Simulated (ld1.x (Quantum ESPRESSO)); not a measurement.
# Pseudopotential generation for actinium: PAW, PBE, part 2 of 2

Aim: build the potential from the settings below, then test how well it stands in for the atom: other configurations, scattering, ghost states and the plane-wave cutoff that it needs.

ld1.x (Quantum ESPRESSO) 7.5; PBE, scalar-relativistic. The steps go on from the part before.

## 3. Transferability test

Input file Ac.test.in:

```
 &input
   title='Ac', zed=89., rel=1, dft='PBE', iswitch=2,
   config='[Rn] 5f0 6d1 7s1.75 7p0.25'
 /
 &test
   file_pseudo='Ac.UPF', nconf=8,
   configts(1)='5f0 6s2 6p6 6d1 7s1.75 7p0.25',
   configts(2)='5f0 6s2 6p6 6d1 7s2 7p0',
   configts(3)='5f0 6s2 6p6 6d1 7s1 7p0',
   configts(4)='5f0 6s2 6p6 6d1 7s0 7p0',
   configts(5)='5f0 6s2 6p6 6d1 7s0 7p1',
   configts(6)='5f0 6s1 6p6 6d1 7s2 7p0',
   configts(7)='5f0 6s2 6p6 6d2 7s0 7p0',
   configts(8)='5f0 6s2 6p6 6d1 7s1.5 7p0'
 /
```

On the command line:

```bash
$ ld1.x < Ac.test.in > Ac.test.out
```

Ac.test.out, the pseudopotential blocks:

```text
     ---------------------- Testing the pseudopotential ----------------------

     Ac
     scalar relativistic calculation

     atomic number is 89.00   valence charge is 11.00
     dft =SLA  PW   PBX  PBC   lsd =0 sic =0 latt =0  beta=0.20 tr2=1.0E-14
     mesh =1289 r(mesh) = 100.62127 xmin = -7.00 dx = 0.01250

     n l     nl             e AE (Ry)        e PS (Ry)    De AE-PS (Ry)
     4 3     5F   1( 0.00)       -0.02056       -0.02054       -0.00003
     1 0     6S   1( 2.00)       -3.00814       -3.00811       -0.00003
     2 1     6P   1( 6.00)       -1.50332       -1.50330       -0.00002
     3 2     6D   1( 1.00)       -0.18376       -0.18375       -0.00001
     2 0     7S   1( 1.75)       -0.30465       -0.30465       -0.00001
     3 1     7P   1( 0.25)       -0.09889       -0.09889       -0.00000

     eps = 6.2E-15  iter =  7

     Etot =  -51407.711157 Ry,  -25703.855579 Ha, -699437.542160 eV
     Etotps =  -937.401912 Ry,    -468.700956 Ha,  -12754.002752 eV

     Ekin =     121.966977 Ry,      60.983489 Ha,    1659.445266 eV
     Encl =    -215.480351 Ry,    -107.740175 Ha,   -2931.759527 eV
     Ehrt =      45.679671 Ry,      22.839836 Ha,     621.503587 eV
     Ecxc =    -889.568210 Ry,    -444.784105 Ha,  -12103.192077 eV
     (Ecc =     -51.159913 Ry,     -25.579956 Ha,    -696.066072 eV)

     ---------------------- End of pseudopotential test ----------------------

     ---------------------- Testing the pseudopotential ----------------------

     Ac
     scalar relativistic calculation

     atomic number is 89.00   valence charge is 11.00
     dft =SLA  PW   PBX  PBC   lsd =0 sic =0 latt =0  beta=0.20 tr2=1.0E-14
     mesh =1289 r(mesh) = 100.62127 xmin = -7.00 dx = 0.01250

     n l     nl             e AE (Ry)        e PS (Ry)    De AE-PS (Ry)
     4 3     5F   1( 0.00)        0.00119        0.00036        0.00083
     1 0     6S   1( 2.00)       -2.98315       -2.98382        0.00067
     2 1     6P   1( 6.00)       -1.47887       -1.47913        0.00026
     3 2     6D   1( 1.00)       -0.16552       -0.16540       -0.00012
     2 0     7S   1( 2.00)       -0.28994       -0.29002        0.00009
     3 1     7P   1( 0.00)       -0.08705       -0.08674       -0.00031

     eps = 2.6E-15  iter = 23

     Etot =  -51407.762214 Ry,  -25703.881107 Ha, -699438.236826 eV
     Etotps =  -937.453026 Ry,    -468.726513 Ha,  -12754.698185 eV
     dEtot_ae =      -0.051057 Ry
     dEtot_ps =      -0.051113 Ry,   Delta E=       0.000056 Ry

     Ekin =     121.910817 Ry,      60.955408 Ha,    1658.681163 eV
     Encl =    -215.706230 Ry,    -107.853115 Ha,   -2934.832772 eV
     Ehrt =      45.928783 Ry,      22.964391 Ha,     624.892926 eV
     Ecxc =    -889.586395 Ry,    -444.793198 Ha,  -12103.439502 eV
     (Ecc =     -51.159913 Ry,     -25.579956 Ha,    -696.066072 eV)

     ---------------------- End of pseudopotential test ----------------------

     ---------------------- Testing the pseudopotential ----------------------

     Ac
     scalar relativistic calculation

     atomic number is 89.00   valence charge is 11.00
     dft =SLA  PW   PBX  PBC   lsd =0 sic =0 latt =0  beta=0.20 tr2=1.0E-14
     mesh =1289 r(mesh) = 100.62127 xmin = -7.00 dx = 0.01250

     n l     nl             e AE (Ry)        e PS (Ry)    De AE-PS (Ry)
     4 3     5F   1( 0.00)       -0.41127       -0.41004       -0.00123
     1 0     6S   1( 2.00)       -3.40813       -3.40693       -0.00120
     2 1     6P   1( 6.00)       -1.90167       -1.90118       -0.00049
     3 2     6D   1( 1.00)       -0.54736       -0.54760        0.00024
     2 0     7S   1( 1.00)       -0.63738       -0.63711       -0.00027
     3 1     7P   1( 0.00)       -0.37786       -0.37782       -0.00004

     eps = 3.3E-15  iter = 16

     Etot =  -51407.302175 Ry,  -25703.651087 Ha, -699431.977668 eV
     Etotps =  -936.992887 Ry,    -468.496444 Ha,  -12748.437685 eV
     dEtot_ae =       0.408983 Ry
     dEtot_ps =       0.409025 Ry,   Delta E=      -0.000042 Ry

     Ekin =     121.665212 Ry,      60.832606 Ha,    1655.339541 eV
     Encl =    -210.909068 Ry,    -105.454534 Ha,   -2869.564060 eV
     Ehrt =      41.563856 Ry,      20.781928 Ha,     565.505068 eV
     Ecxc =    -889.312887 Ry,    -444.656444 Ha,  -12099.718233 eV
     (Ecc =     -51.159913 Ry,     -25.579956 Ha,    -696.066072 eV)

     ---------------------- End of pseudopotential test ----------------------

     ---------------------- Testing the pseudopotential ----------------------

     Ac
     scalar relativistic calculation

     atomic number is 89.00   valence charge is 11.00
     dft =SLA  PW   PBX  PBC   lsd =0 sic =0 latt =0  beta=0.20 tr2=1.0E-14
     mesh =1289 r(mesh) = 100.62127 xmin = -7.00 dx = 0.01250

     n l     nl             e AE (Ry)        e PS (Ry)    De AE-PS (Ry)
     4 3     5F   1( 0.00)       -0.89156       -0.88829       -0.00327
     1 0     6S   1( 2.00)       -3.90100       -3.89814       -0.00286
     2 1     6P   1( 6.00)       -2.38775       -2.38666       -0.00109
     3 2     6D   1( 1.00)       -0.98186       -0.98270        0.00085
     2 0     7S   1( 0.00)       -1.02311       -1.02328        0.00017
     3 1     7P   1( 0.00)       -0.70823       -0.70816       -0.00007

     eps = 5.7E-16  iter = 12

     Etot =  -51406.475331 Ry,  -25703.237666 Ha, -699420.727891 eV
     Etotps =  -936.166269 Ry,    -468.083135 Ha,  -12737.190969 eV
     dEtot_ae =       1.235826 Ry
     dEtot_ps =       1.235643 Ry,   Delta E=       0.000183 Ry

     Ekin =     121.001875 Ry,      60.500937 Ha,    1646.314372 eV
     Encl =    -205.115142 Ry,    -102.557571 Ha,   -2790.733680 eV
     Ehrt =      36.956839 Ry,      18.478420 Ha,     502.823415 eV
     Ecxc =    -889.009841 Ry,    -444.504920 Ha,  -12095.595077 eV
     (Ecc =     -51.159913 Ry,     -25.579956 Ha,    -696.066072 eV)

     ---------------------- End of pseudopotential test ----------------------

     ---------------------- Testing the pseudopotential ----------------------

     Ac
     scalar relativistic calculation

     atomic number is 89.00   valence charge is 11.00
     dft =SLA  PW   PBX  PBC   lsd =0 sic =0 latt =0  beta=0.20 tr2=1.0E-14
     mesh =1289 r(mesh) = 100.62127 xmin = -7.00 dx = 0.01250

     n l     nl             e AE (Ry)        e PS (Ry)    De AE-PS (Ry)
     4 3     5F   1( 0.00)       -0.49798       -0.49472       -0.00326
     1 0     6S   1( 2.00)       -3.50183       -3.49923       -0.00261
     2 1     6P   1( 6.00)       -1.99150       -1.99027       -0.00123
     3 2     6D   1( 1.00)       -0.61364       -0.61336       -0.00028
     2 0     7S   1( 0.00)       -0.68941       -0.69049        0.00107
     3 1     7P   1( 1.00)       -0.42600       -0.42646        0.00046

     eps = 2.3E-15  iter = 14

     Etot =  -51407.040506 Ry,  -25703.520253 Ha, -699428.417490 eV
     Etotps =  -936.731797 Ry,    -468.365898 Ha,  -12744.885368 eV
     dEtot_ae =       0.670651 Ry
     dEtot_ps =       0.670115 Ry,   Delta E=       0.000536 Ry

     Ekin =     121.716177 Ry,      60.858088 Ha,    1656.032947 eV
     Encl =    -209.909615 Ry,    -104.954808 Ha,   -2855.965811 eV
     Ehrt =      40.701396 Ry,      20.350698 Ha,     553.770703 eV
     Ecxc =    -889.239754 Ry,    -444.619877 Ha,  -12098.723207 eV
     (Ecc =     -51.159913 Ry,     -25.579956 Ha,    -696.066072 eV)

     ---------------------- End of pseudopotential test ----------------------
```

3 tests gave no usable energy difference (5f0 6s1 6p6 6d1 7s2 7p0; 5f0 6s2 6p6 6d2 7s0 7p0; 5f0 6s2 6p6 6d1 7s1.5 7p0); the test run stopped with "negative rho".

Excitation and ionisation energies from 5f0 6s2 6p6 6d1 7s1.75 7p0.25, with the error of the potential. The frozen-core shift comes from a second all-electron run, not shown, with the core orbitals held at their reference shape; it is that run's ΔE less the relaxed one.

```tsv
valence configuration	charge	ΔE all-electron (eV)	error AE − PS (meV)	frozen-core shift (meV)
5f0 6s2 6p6 6d1 7s2 7p0	0	-0.695	+0.8	-0.1
5f0 6s2 6p6 6d1 7s1 7p0	+1	5.564	-0.6	+1.6
5f0 6s2 6p6 6d1 7s0 7p0	+2	16.814	+2.5	+4.6
5f0 6s2 6p6 6d1 7s0 7p1	+1	9.125	+7.3	+1.6
```

## 4. Logarithmic derivatives

Taken from the files of the generation run. The phase is arctan(r·u′/u) with u = r·R, unwrapped, with energies in Ry. A pole is an energy at which the radial function vanishes at the test radius. The pseudo phase is shifted by a multiple of π to meet the all-electron one at the reference energy. Levels narrower than the energy grid can be missing from the poles. Left out: p, where the overlap operator is not positive , so their phases aren't trusted. The last column is the largest difference on the grid between −1 and +1 Ry.

| channel | radius (bohr) | reference (Ry) | poles AE | poles PS | window around the reference with phases within 0.05 rad (Ry) | largest difference near zero (rad) |
| --- | --- | --- | --- | --- | --- | --- |
| s | 4.74 | -0.30 | -3.01, 0.16, 2.90 | -3.01, 0.16, 2.93 | below 4.4 | 0.002 |
| d | 4.74 | -0.18 | -0.00, 2.05 | 0.00, 1.99, 4.94 | below 0.7 | 0.079 |
| f | 4.74 | -0.02 | 0.02, 1.50, 3.99 | 0.02, 1.50, 4.00 | the whole range | 0.000 |

Phases (rad) along the scan:

| E (Ry) | d AE | d PS | f AE | f PS |
| --- | --- | --- | --- | --- |
| -5.00 | 1.475 | 1.475 | 1.478 | 1.478 |
| -4.48 | 1.470 | 1.470 | 1.473 | 1.473 |
| -3.96 | 1.463 | 1.463 | 1.467 | 1.467 |
| -3.44 | 1.455 | 1.455 | 1.460 | 1.460 |
| -2.92 | 1.444 | 1.444 | 1.451 | 1.451 |
| -2.40 | 1.430 | 1.431 | 1.439 | 1.439 |
| -1.88 | 1.410 | 1.411 | 1.424 | 1.424 |
| -1.36 | 1.378 | 1.378 | 1.401 | 1.401 |
| -0.84 | 1.307 | 1.308 | 1.362 | 1.362 |
| -0.32 | 0.697 | 0.699 | 1.265 | 1.265 |
| 0.20 | -1.729 | -1.728 | -1.910 | -1.910 |
| 0.72 | -2.361 | -2.394 | -3.727 | -3.727 |
| 1.24 | -4.431 | -4.457 | -4.621 | -4.621 |
| 1.76 | -4.658 | -4.670 | -4.783 | -4.783 |
| 2.28 | -4.749 | -4.759 | -5.021 | -5.021 |
| 2.80 | -4.843 | -4.853 | -7.370 | -7.368 |
| 3.32 | -5.157 | -5.171 | -7.750 | -7.750 |
| 3.84 | -7.470 | -7.475 | -7.836 | -7.836 |
| 4.36 | -7.741 | -7.757 | -7.894 | -7.893 |
| 4.88 | -7.814 | -7.845 | -7.968 | -7.964 |

## 5. Cutoff and ghost test in a Bessel basis

This step uses the generator's waves and projectors in a separate script. Basis: spherical Bessel functions vanishing at 20 bohr, q² up to the cutoff; potential fixed at the reference.

No cutoffs are read. The overlap operator is not positive in p (lowest eigenvalue -0.212), so the test is not defined there. The ghost test is not conclusive.

## 6. Outcome

What follows sums up all 2 parts.

| quantity | value |
| --- | --- |
| cutoffs | not determined |
| bound ghosts | not determined |
| largest test error (AE − PS) | +7.3 meV, for 5f0 6s2 6p6 6d1 7s0 7p1 (3 tests unsolved) |
| largest phase difference near zero energy, channels read | 0.079 rad |
| lowest eigenvalue of the overlap (Bessel basis) | -0.212 (p) |

**Reading.** The overlap operator is not positive definite in p, so a plane-wave run would break down once the basis is large enough. The worst unpolarised test, 5f0 6s2 6p6 6d1 7s0 7p1, is off by 7.3 meV on 9.1 eV; by total energies transferability rates as good where solved. Freezing the core alone would shift it much less, so the error comes from the pseudisation. The test run broke off, so later configurations gave nothing; the verdict rests on few tests. No cutoffs are read. Ghosts could not be judged. Of the channels read, d scatters worst near zero energy, by up to 0.08 rad. All of this concerns the isolated atom, not yet a solid.

Run time: the run behind this needed 3.3 s (wall time) on one thread of Arm Neoverse V2. The machine was shared, so the time is rough.
